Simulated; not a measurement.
**Sn2SeS: the cell at several levels of theory**

Aim: relax an ordered 4-atom cell of Sn2SeS on the rocksalt lattice (R-3m) with PBE and r2SCAN and see how far the functionals disagree on the cell. This is a trial cell built on a prototype, not taken from a measured structure, and it needn't be the compound's ground state.

Program: an electronic-structure code. PAW datasets, plane waves, zero pressure. No spin polarisation and no zero-point or thermal motion; the cell was built from a prototype and may be hypothetical.

**1. Starting point**

This is the cell as the run starts from it, not yet at rest; its lengths are not the crystal's.

Space group R-3m (No. 166), trigonal; conventional cell a = 3.723 Å, c = 18.240 Å, 18.25 Å³ an atom. Near S stand 6 Sn at 2.63 Å; near Se stand 6 Sn at 2.63 Å; near Sn stand 3 S at 2.63 Å and 3 Se at 2.63 Å.

Coordinates:

Space group R-3m:H (No. 166). a = 3.723 Å, b = 3.723 Å, c = 18.240 Å, α = 90.00°, β = 90.00°, γ = 120.00°
```tsv
atom	site	symmetry	x	y	z
S	3a	-3m	0.0000	0.0000	0.0000
Se	3b	-3m	0.3333	0.6667	0.1667
Sn	6c	3m	0.0000	0.0000	0.2500
```

**2. Relaxation with PBE**

Contents of input.yaml:

```yaml
crystal:
  lattice:
    - [1.8616626018, 1.0748314043, 6.0801645968]
    - [-1.8616626018, 1.0748314043, 6.0801645968]
    - [0.0, -2.1496628086, 6.0801645968]
  atoms:
    - { symbol: S, position: [1.0, 0.0, 0.0] }
    - { symbol: Se, position: [0.5, 0.5, 0.5] }
    - { symbol: Sn, position: [0.25, 0.25, 0.25] }
    - { symbol: Sn, position: [0.75, 0.75, 0.75] }
kpoints:
  mp_grid: { grid: [8, 8, 8] }
hamiltonian:
  xc: pbe
scf:
  occupations: { method: fermi_dirac, width: 0.02 }
relax:
  f_tol: 0.005
  cell: {}
```

Launch:

```sh
> dft run input.yaml --threads 2 --pin off --max-ram 2211MiB --backend cpu --events-out ev --progress --plain --runs-dir out
```

Standard output:

```text
Warning: RAYON_NUM_THREADS=2 ignored (pool sized by the plan → 2); use --threads N
basis.fft_grid_basis auto: the FFT boxes are laid along the combinations [[1, 0, -1], [0, 1, -1], [0, 0, 1]] of the cell's own vectors, 3.723, 3.723 and 6.449 Å long. The dense box has 25×25×45 points. Along the cell's own vectors, as sized, it would have 45×45×45, 3.24 times as many. Of the 12 symmetry operations that the crystal satisfies within crystal.symmetry.tolerance (time reversal apart; of a slab, those that keep its plane) the dense box along the cell's own vectors carries 12, and the one as laid loses 8 of those. basis.fft_grid_basis: typed keeps the cell's own vectors: state it where this run's energies or levels are differenced outside the engine with another run's, or held beside a run that keeps those vectors.
Engine: dft, x86_64-unknown-linux-gnu
Pseudopotentials: kind: paw
Pseudopotential: S, paw, valence charge 6, recommended cutoff 420 eV (normal), S.paw
Pseudopotential: Se, paw, valence charge 16, recommended cutoff 420 eV (normal), Se.paw
Pseudopotential: Sn, paw, valence charge 14, recommended cutoff 420 eV (normal), Sn.paw
Functional definition: PBE
  parameter kappa = 0.804
  parameter beta = 0.06672455060314922
  exchange = pbe_x(kappa = kappa, mu = beta*pi^2/3)
  correlation = pbe_c(beta = beta)
Crystal: 4 atoms, lattice volume = 72.997 Å³
Basis set: ecut = 420 eV, 1443 PW (Γ), FFT grids on a1−a3, a2−a3, a3, exchange–correlation on 50×50×90 points (8 copies of the dense FFT grid, shifted against one another)
Bands: 30, of which v1, the nominal top of the filled ones, is band 25 counted from 1 (24 counted from 0)
Symmetry: 12 space group operations
Space group: R-3m (ITA 166), of the structure as read, at distance tolerance 4.2e-5 Å
k-points: 65 of 512
Non-local potential: S, projectors of the file, l = 0: 2, l = 1: 2, l = 2: 2
Non-local potential: Se, projectors of the file, l = 0: 2, l = 1: 2, l = 2: 3, l = 3: 1
Non-local potential: Sn, projectors of the file, l = 0: 2, l = 1: 2, l = 2: 2, l = 3: 2
PAW form: soft (Blöchl's): semilocal exchange-correlation on the pseudo side does not see the compensation charge
PAW one-centre angular grid: S, 110 points (default); XC on 64 Gauss nodes
PAW one-centre angular grid: Se, 590 points (default); XC on 64 Gauss nodes
PAW one-centre angular grid: Sn, 590 points (default); XC on 64 Gauss nodes
Initial density: superposition of atomic densities (neutral atoms: chi_scale 0, normalization atom), corrected by the library's trained network
Initial wavefunctions: pseudopotential atomic-orbital guess
Functional: x = pbe(κ = 0.804, μ = 0.2195149727645171), c = pbe(β = 0.06672455060314922)
SCF iter   1: F=—  HF=-18418.179231 eV  |F-HF|=—  |Δ(HF+E_count)|=         —  Δρ=1.92e-3  dr2=2.39e-3  ethr=1.77e-3  ⟨swp⟩=7.8  Hψ=9137  notcnv=0
preconditioner: auto → Resta (q_TF=auto, 2.562 Å⁻¹)  ε∞=3.4  [insulator: Δε(μ)=0.219 eV  Ē_g=17.562 eV  σ=0.020 eV  W_gap=0.71  n_scr=22 (ndim 8)  ℏωp=27.5 eV  f_vac=0.000  D(μ)=0.88/eV (n_scr^D=2)  ε∞_Penn≈3.4]
SCF iter   2: F=—  HF=-18418.176238 eV  |F-HF|=—  |Δ(HF+E_count)|=   2.99e-3  Δρ=8.61e-4  dr2=3.86e-4  ethr=4.77e-6  ⟨swp⟩=2.0  Hψ=4354  notcnv=0  defer=31
SCF iter   3: F=—  HF=-18418.176263 eV  |F-HF|=—  |Δ(HF+E_count)|=   2.51e-5  Δρ=3.37e-4  dr2=4.67e-5  ethr=7.72e-7  ⟨swp⟩=2.0  Hψ=3537  notcnv=0  defer=31
SCF iter   4: F=—  HF=-18418.176299 eV  |F-HF|=—  |Δ(HF+E_count)|=   3.56e-5  Δρ=1.15e-4  dr2=7.03e-6  ethr=9.34e-8  ⟨swp⟩=2.0  Hψ=2472  notcnv=0  defer=31
SCF iter   5: F=—  HF=-18418.176302 eV  |F-HF|=—  |Δ(HF+E_count)|=   3.15e-6  Δρ=3.66e-5  dr2=1.26e-6  ethr=1.41e-8  ⟨swp⟩=2.0  Hψ=3173  notcnv=0  defer=31
SCF iter   6: F=-18418.176302 eV  HF=-18418.176302 eV  |F-HF|=1.48e-8  |Δ(HF+E_count)|=   5.02e-8  Δρ=8.40e-6  dr2=5.75e-8  ethr=2.00e-10  ⟨swp⟩=3.4  Hψ=8925  notcnv=0
SCF 1 converged in 6 iterations: F = -18418.176302 eV  dr2 = 5.75e-8
relax step   1: F+E_penalty+E_count = -18418.17630206 eV  Δ(F+E_penalty+E_count) = +0.000e0 eV  max|allowed force component| = 1.347e0 eV/Å  Δτ_max = 0.0000 Å  P = +40.609 GPa  Ω = 72.997 Å³  (6 SCF iters, dr2 threshold 1.00e-7 eV, accepted)
Crystal: 4 atoms, lattice volume = 84.097 Å³
Basis set: ecut = 420 eV, 1701 PW (Γ), FFT grids on a1−a3, a2−a3, a3, exchange–correlation on 50×50×90 points (8 copies of the dense FFT grid, shifted against one another)
Initial density: handed on by an earlier stage of this run
Initial wavefunctions: those handed on with the density
iter 1 solved again at ethr=8.81e-5 eV; its pass at ethr=3.10e-3 eV (dr2=4.40e-2 eV) is discarded
SCF iter   1: F=—  HF=-18420.228163 eV  |F-HF|=—  |Δ(HF+E_count)|=         —  Δρ=5.88e-3  dr2=4.32e-2  ethr=8.81e-5  ⟨swp⟩=1.9  Hψ=13342  notcnv=0
preconditioner: auto → Resta (q_TF=auto, 2.502 Å⁻¹)  ε∞=3.3  [insulator: Δε(μ)=0.107 eV  Ē_g=16.992 eV  σ=0.020 eV  W_gap=0.87  n_scr=28 (ndim 8)  ℏωp=25.6 eV  f_vac=0.000  D(μ)=0.14/eV (n_scr^D=0)  ε∞_Penn≈3.3]
SCF iter   2: F=—  HF=-18420.221648 eV  |F-HF|=—  |Δ(HF+E_count)|=   6.51e-3  Δρ=3.03e-3  dr2=7.80e-3  ethr=8.65e-5  ⟨swp⟩=3.1  Hψ=2879  notcnv=0
SCF iter   3: F=—  HF=-18420.222173 eV  |F-HF|=—  |Δ(HF+E_count)|=   5.25e-4  Δρ=1.02e-3  dr2=1.36e-3  ethr=1.56e-5  ⟨swp⟩=3.9  Hψ=3775  notcnv=0
SCF iter   4: F=—  HF=-18420.222349 eV  |F-HF|=—  |Δ(HF+E_count)|=   1.76e-4  Δρ=3.39e-4  dr2=1.52e-4  ethr=2.73e-6  ⟨swp⟩=2.3  Hψ=3814  notcnv=0
SCF iter   5: F=—  HF=-18420.222465 eV  |F-HF|=—  |Δ(HF+E_count)|=   1.16e-4  Δρ=9.65e-5  dr2=7.89e-6  ethr=3.03e-7  ⟨swp⟩=2.9  Hψ=3588  notcnv=0
SCF iter   6: F=-18420.222473 eV  HF=-18420.222472 eV  |F-HF|=3.09e-7  |Δ(HF+E_count)|=   7.66e-6  Δρ=1.89e-5  dr2=2.52e-7  ethr=8.00e-10  ⟨swp⟩=3.9  Hψ=9218  notcnv=0
SCF 2 converged in 6 iterations: F = -18420.222473 eV  dr2 = 2.52e-7
relax step   2: F+E_penalty+E_count = -18420.22247250 eV  Δ(F+E_penalty+E_count) = -2.046e0 eV  max|allowed force component| = 2.093e-1 eV/Å  Δτ_max = 0.0573 Å  P = +18.546 GPa  Ω = 84.097 Å³  energy of the carried Pulay correction = -4.623e-3 eV  (6 SCF iters, dr2 threshold 4.00e-7 eV, accepted)
Crystal: 4 atoms, lattice volume = 95.506 Å³
Basis set: ecut = 420 eV, 1865 PW (Γ), FFT grids on a1−a3, a2−a3, a3, exchange–correlation on 50×50×90 points (8 copies of the dense FFT grid, shifted against one another)
iter 1 solved again at ethr=1.05e-4 eV; its pass at ethr=3.10e-3 eV (dr2=5.23e-2 eV) is discarded
SCF iter   1: F=—  HF=-18421.064646 eV  |F-HF|=—  |Δ(HF+E_count)|=         —  Δρ=4.75e-3  dr2=4.96e-2  ethr=1.05e-4  ⟨swp⟩=2.0  Hψ=13805  notcnv=0
preconditioner: auto → Resta (q_TF=auto, 2.449 Å⁻¹)  ε∞=3.1  [insulator: Δε(μ)=0.420 eV  Ē_g=16.562 eV  σ=0.020 eV  W_gap=1.00  n_scr=28 (ndim 8)  ℏωp=24.0 eV  f_vac=0.006  D(μ)=0.00/eV (n_scr^D=0)  ε∞_Penn≈3.1]
SCF iter   2: F=—  HF=-18421.055439 eV  |F-HF|=—  |Δ(HF+E_count)|=   9.21e-3  Δρ=2.16e-3  dr2=6.44e-3  ethr=9.92e-5  ⟨swp⟩=3.1  Hψ=2946  notcnv=0
SCF iter   3: F=—  HF=-18421.055406 eV  |F-HF|=—  |Δ(HF+E_count)|=   3.29e-5  Δρ=1.03e-3  dr2=1.48e-3  ethr=1.29e-5  ⟨swp⟩=3.2  Hψ=3545  notcnv=0
SCF iter   4: F=—  HF=-18421.055666 eV  |F-HF|=—  |Δ(HF+E_count)|=   2.60e-4  Δρ=3.61e-4  dr2=2.10e-4  ethr=2.96e-6  ⟨swp⟩=2.0  Hψ=3858  notcnv=0
SCF iter   5: F=—  HF=-18421.055862 eV  |F-HF|=—  |Δ(HF+E_count)|=   1.95e-4  Δρ=9.76e-5  dr2=1.26e-5  ethr=4.19e-7  ⟨swp⟩=2.0  Hψ=3575  notcnv=0
SCF iter   6: F=—  HF=-18421.055875 eV  |F-HF|=—  |Δ(HF+E_count)|=   1.31e-5  Δρ=3.24e-5  dr2=9.43e-7  ethr=2.53e-8  ⟨swp⟩=2.0  Hψ=2600  notcnv=0
SCF iter   7: F=-18421.055876 eV  HF=-18421.055876 eV  |F-HF|=3.49e-8  |Δ(HF+E_count)|=   1.25e-6  Δρ=7.82e-6  dr2=4.85e-8  ethr=8.00e-10  ⟨swp⟩=5.1  Hψ=7594  notcnv=0
SCF 3 converged in 7 iterations: F = -18421.055876 eV  dr2 = 4.85e-8
relax step   3: F+E_penalty+E_count = -18421.05587602 eV  Δ(F+E_penalty+E_count) = -8.334e-1 eV  max|allowed force component| = 1.588e-1 eV/Å  Δτ_max = 0.0056 Å  P = +6.206 GPa  Ω = 95.506 Å³  energy of the carried Pulay correction = -8.746e-3 eV  (7 SCF iters, dr2 threshold 4.00e-7 eV, accepted)
[... 11 lines left out ...]
relax step   4: F+E_penalty+E_count = -18421.21491079 eV  Δ(F+E_penalty+E_count) = -1.590e-1 eV  max|allowed force component| = 3.429e-2 eV/Å  Δτ_max = 0.0078 Å  P = +1.392 GPa  Ω = 102.448 Å³  energy of the carried Pulay correction = -1.100e-2 eV  (6 SCF iters, dr2 threshold 4.00e-7 eV, accepted)
[... 9 lines left out ...]
relax step   5: F+E_penalty+E_count = -18421.22475934 eV  Δ(F+E_penalty+E_count) = -9.849e-3 eV  max|allowed force component| = 4.771e-3 eV/Å  Δτ_max = 0.0021 Å  P = +0.142 GPa  Ω = 104.647 Å³  energy of the carried Pulay correction = -1.168e-2 eV  (5 SCF iters, dr2 threshold 4.00e-7 eV, accepted)
[... 9 lines left out ...]
relax step   6: F+E_penalty+E_count = -18421.22480097 eV  Δ(F+E_penalty+E_count) = -4.164e-5 eV  max|allowed force component| = 1.274e-4 eV/Å  Δτ_max = 0.0004 Å  P = +0.004 GPa  Ω = 104.902 Å³  energy of the carried Pulay correction = -1.175e-2 eV  (5 SCF iters, dr2 threshold 5.17e-8 eV, accepted)
[... 11 lines left out ...]
relax step   7: F+E_penalty+E_count = -18421.24364711 eV  Δ(F+E_penalty+E_count) = -1.885e-2 eV  max|allowed force component| = 1.287e-3 eV/Å  Δτ_max = 0.0000 Å  P = +0.280 GPa  Ω = 104.902 Å³  stress off target by 2.82e-1 GPa  SCF on the basis re-selected at this cell (its energy is not comparable with the rows above)  (7 SCF iters)
[... 11 lines left out ...]
relax step   8: F+E_penalty+E_count = -18421.24406487 eV  Δ(F+E_penalty+E_count) = -4.178e-4 eV  max|allowed force component| = 3.410e-4 eV/Å  Δτ_max = 0.0001 Å  P = +0.024 GPa  Ω = 105.424 Å³  energy of the carried Pulay correction = -7.484e-5 eV  (5 SCF iters, dr2 threshold 1.99e-7 eV, accepted)
iter 1 solved again at ethr=1.63e-7 eV; its pass at ethr=3.10e-3 eV (dr2=8.13e-5 eV) is discarded
SCF iter   1: F=—  HF=-18421.243166 eV  |F-HF|=—  |Δ(HF+E_count)|=         —  Δρ=2.31e-4  dr2=1.17e-6  ethr=1.63e-7  ⟨swp⟩=3.1  Hψ=13830  notcnv=0
preconditioner: auto → Resta (q_TF=auto, 2.409 Å⁻¹)  ε∞=3.0  [insulator: Δε(μ)=0.366 eV  Ē_g=16.320 eV  σ=0.020 eV  W_gap=1.00  n_scr=28 (ndim 8)  ℏωp=22.9 eV  f_vac=0.005  D(μ)=0.00/eV (n_scr^D=0)  ε∞_Penn≈3.0]
SCF iter   2: F=—  HF=-18421.243894 eV  |F-HF|=—  |Δ(HF+E_count)|=   7.27e-4  Δρ=1.16e-4  dr2=3.09e-7  ethr=2.34e-9  ⟨swp⟩=2.1  Hψ=2986  notcnv=0
SCF iter   3: F=—  HF=-18421.244133 eV  |F-HF|=—  |Δ(HF+E_count)|=   2.40e-4  Δρ=4.25e-6  dr2=1.29e-8  ethr=6.18e-10  ⟨swp⟩=2.0  Hψ=2524  notcnv=0
SCF iter   4: F=—  HF=-18421.244134 eV  |F-HF|=—  |Δ(HF+E_count)|=   1.75e-7  Δρ=7.64e-7  dr2=6.92e-10  ethr=2.58e-11  ⟨swp⟩=2.0  Hψ=3575  notcnv=0
SCF iter   5: F=—  HF=-18421.244134 eV  |F-HF|=—  |Δ(HF+E_count)|=   2.87e-9  Δρ=3.21e-7  dr2=1.72e-10  ethr=1.38e-12  ⟨swp⟩=2.0  Hψ=3576  notcnv=0
SCF iter   6: F=—  HF=-18421.244134 eV  |F-HF|=—  |Δ(HF+E_count)|=  2.84e-10  Δρ=1.47e-7  dr2=4.18e-11  ethr=1.00e-12  ⟨swp⟩=2.0  Hψ=2478  notcnv=0
SCF iter   7: F=-18421.244134 eV  HF=-18421.244134 eV  |F-HF|=3.64e-12  |Δ(HF+E_count)|=  3.27e-11  Δρ=4.59e-8  dr2=3.55e-12  ethr=1.00e-12  ⟨swp⟩=4.6  Hψ=6101  notcnv=0
SCF 9 converged in 7 iterations: F = -18421.244134 eV  dr2 = 3.55e-12
relax step   9: F+E_penalty+E_count = -18421.24413355 eV  Δ(F+E_penalty+E_count) = -6.868e-5 eV  max|allowed force component| = 3.405e-4 eV/Å  Δτ_max = 0.0000 Å  P = +0.023 GPa  Ω = 105.424 Å³  stress off target by 2.41e-2 GPa  SCF on the basis re-selected at this cell (its energy is not comparable with the rows above)  (7 SCF iters)
basis re-selected at this cell: Δ(F+E_penalty+E_count) = -6.868e-5 eV, ΔP = -0.000 GPa vs the last step (what re-selecting the basis moved, of the pressure what is left beyond the Pulay correction that the steps carried, after the strain that the cell walked since its last selection, with what the two solves' SCF thresholds leave and, on support functions, any second-order correction that the steps lacked; it is no measure of the basis error at this ecutwfc). This SCF's stress stands 2.41e-2 GPa from its target on what of the cell is left free (relax.cell.stress_tol is 5.00e-2 GPa) and its largest allowed force component is 3.40e-4 eV/Å (relax.f_tol is 5.00e-3 eV/Å): within both
SCF converged after 7 iterations
Free energy (F): -18421.244134 eV
Harris-Foulkes:  -18421.244134 eV  (|F-HF|=3.64e-12)
Internal energy: -18421.244133 eV  (E = F + TS)
E sigma→0 (E₀):  -18421.244133 eV
Entropy (-TS):   -0.000001 eV (-0.000 meV/atom)
Fermi energy:    8.792383 eV
--- Per-component energies (eV) ---
  E_band       = -591.280614
  E_kinetic    = 593.166560
  E_local      = -4639.316045  (includes V_loc(G=0)·N_el)
  E_nonlocal   = -633.035401
  E_hartree    = 2474.872179
  E_xc         = -967.710030
  E_vxc        = -378.337106  (∫ρ·V_xc dr)
  E_paw        = -10776.165715  (= ΣΔE_a)
  E_vpaw       = -483.502395  (= ΣTr[D̂ρ^β])
  E_aug_tail   = -0.000638  (compensation charges beyond the density's cutoff)
  E_ewald      = -4473.055042
  E_smearing   = -0.000001  (= −TS)
  E_closure    = -0.000000  (closes the sum)
  Σ components = -18421.244134   (vs F -18421.244134, Δ=0.00e0)
--- Forces (eV/Å), atoms counted from 1 ---
  atom   1  S     -0.00000000    -0.00000000    -0.00000000
  atom   2  Se     0.00000000     0.00000000    -0.00000000
  atom   3  Sn    -0.00000000    -0.00000000     0.00034048
  atom   4  Sn     0.00000000     0.00000000    -0.00034048
  max |Σ_I F_I| component: 1.08e-19 eV/Å
--- Stress (GPa, compression-positive) ---
        0.024104       0.000000       0.000000
        0.000000       0.024104       0.000000
        0.000000       0.000000       0.021872
  P = ⅓ Tr σ = 0.0234 GPa (0.234 kbar)
--- Relaxed structure (7 steps of the walk, 7 accepted, 2 SCFs on fresh bases) ---
  F+E_penalty+E_count = -18421.24413355 eV   max|allowed force component| = 3.405e-4 eV/Å   (the final SCF, on the basis selected at the relaxed cell)
  cell:  # Å, volume = 105.4241 Å³
    - [2.1054097104992886, 1.215558863111217, 6.865562534689192]
    - [-2.1054097104992886, 1.215558863111217, 6.865562534689192]
    - [1.9028207382334783e-33, -2.4311177262224333, 6.865562534689192]
  atoms:
    - { symbol: S, position: [1.0, -5.551115123125783e-17, 0.0] }
    - { symbol: Se, position: [0.5000000000000001, 0.5000000000000001, 0.49999999999999994] }
    - { symbol: Sn, position: [0.25339513622979615, 0.25339513622979615, 0.2533951362297961] }
    - { symbol: Sn, position: [0.7466048637702041, 0.7466048637702041, 0.7466048637702039] }
```

Run time: 92 s. Hardware: 2 threads of Intel Xeon at 2.50GHz (Skylake/Cascade Lake), shared host; peak memory 0.53 GiB.

Step by step:

| step | energy change (meV/atom) | largest force (eV/Å) | pressure (GPa) | volume (Å³/atom) |
| --- | --- | --- | --- | --- |
| 1 | 0.0 | 1.3468 | 40.61 | 18.249 |
| 2 | -511.5 | 0.2093 | 18.55 | 21.024 |
| 3 | -719.9 | 0.1588 | 6.21 | 23.877 |
| 4 | -759.7 | 0.0343 | 1.39 | 25.612 |
| 5 | -762.1 | 0.0048 | 0.14 | 26.162 |
| 6 | -762.1 | 0.0001 | 0.00 | 26.225 |
| 7 | -766.8 | 0.0013 | 0.28 | 26.225 |
| 8 | -766.9 | 0.0003 | 0.02 | 26.356 |
| 9 | -767.0 | 0.0003 | 0.02 | 26.356 |

Step 7 solves the same cell on a plane-wave basis chosen anew, so the energy can jump there without a move.

The table lists every geometry solved, with passes on a fresh basis, whose energies don't compare exactly with the rows above.

```
                       before   after    change
                a (Å)   3.723   4.211  +13.09 %
                c (Å)  18.240  20.597  +12.92 %
     volume (Å³/atom)  18.249  26.356  +44.42 %
shortest distance (Å)   2.633   2.936  +11.52 %
          space group    R-3m    R-3m      same
```

(Continued in part 2 of 2.)
